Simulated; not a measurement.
# BPt3: the cost of one run

Program: an electronic-structure code. Level of theory: DFT PBE, scalar-relativistic, plane waves, PAW. These are calculated values, not measurements.

1 further run of the same task is left out (it didn't finish).

### 1 The system as given

It takes space group P4/mmm (No. 123, tetragonal). The conventional cell has a = 3.298 Å, b = 3.298 Å, c = 5.420 Å, α = 90.00°, β = 90.00°, γ = 90.00°. B (site symmetry 4/mmm) is surrounded by 2 Pt at 1.52 Å. Around Pt (site symmetry 4mm) lie 1 B at 1.52 Å. Pt (site symmetry 4/mmm) has 4 B at 2.33 Å as nearest neighbours.

Structure file:

```xyz
4
Lattice="3.2983 0.0000 0.0000 0.0000 3.2983 0.0000 0.0000 0.0000 5.4199" Properties=species:S:1:pos:R:3 pbc="T T T"
B     0.0000    0.0000    0.0000
Pt    0.0000    0.0000    3.9017
Pt    0.0000    0.0000    1.5183
Pt    1.6491    1.6491    0.0000
```

A structure generator made this guess: random cell by space group and Wyckoff sites (P4/mmm, No. 123). Its size is a rough estimate.

### 2 A first look at the guess

input.yaml reads:

```yaml
crystal:
  lattice:
    - [3.2982662, 0.0, 0.0]
    - [0.0, 3.2982662, 0.0]
    - [0.0, 0.0, 5.41993006]
  atoms:
    - { symbol: B, position: [0.0, 0.0, 0.0] }
    - { symbol: Pt, position: [0.0, 0.0, 0.71987474] }
    - { symbol: Pt, position: [0.0, 0.0, 0.28012526] }
    - { symbol: Pt, position: [0.5, 0.5, 0.0] }
basis:
  ecutwfc: 420
kpoints:
  mp_grid: { grid: [6, 6, 4] }
hamiltonian:
  xc: pbe
scf:
  occupations: { method: gaussian, width: 0.1 }
  lower_state_search: "off"
output:
  forces: true
  stress: true
  eigenvalues: true
```

On the command line:

```console
$ dft run input.yaml --threads 1 --pin off --max-ram 2560MiB --backend cpu --events-out ev --progress --plain --runs-dir out
```

**Question.** How long does this run take on 1 thread of Intel Xeon Platinum 8488C (Sapphire Rapids), shared host, and how much memory does it need?

About 2.2 s, with a peak of 0.36 GiB.
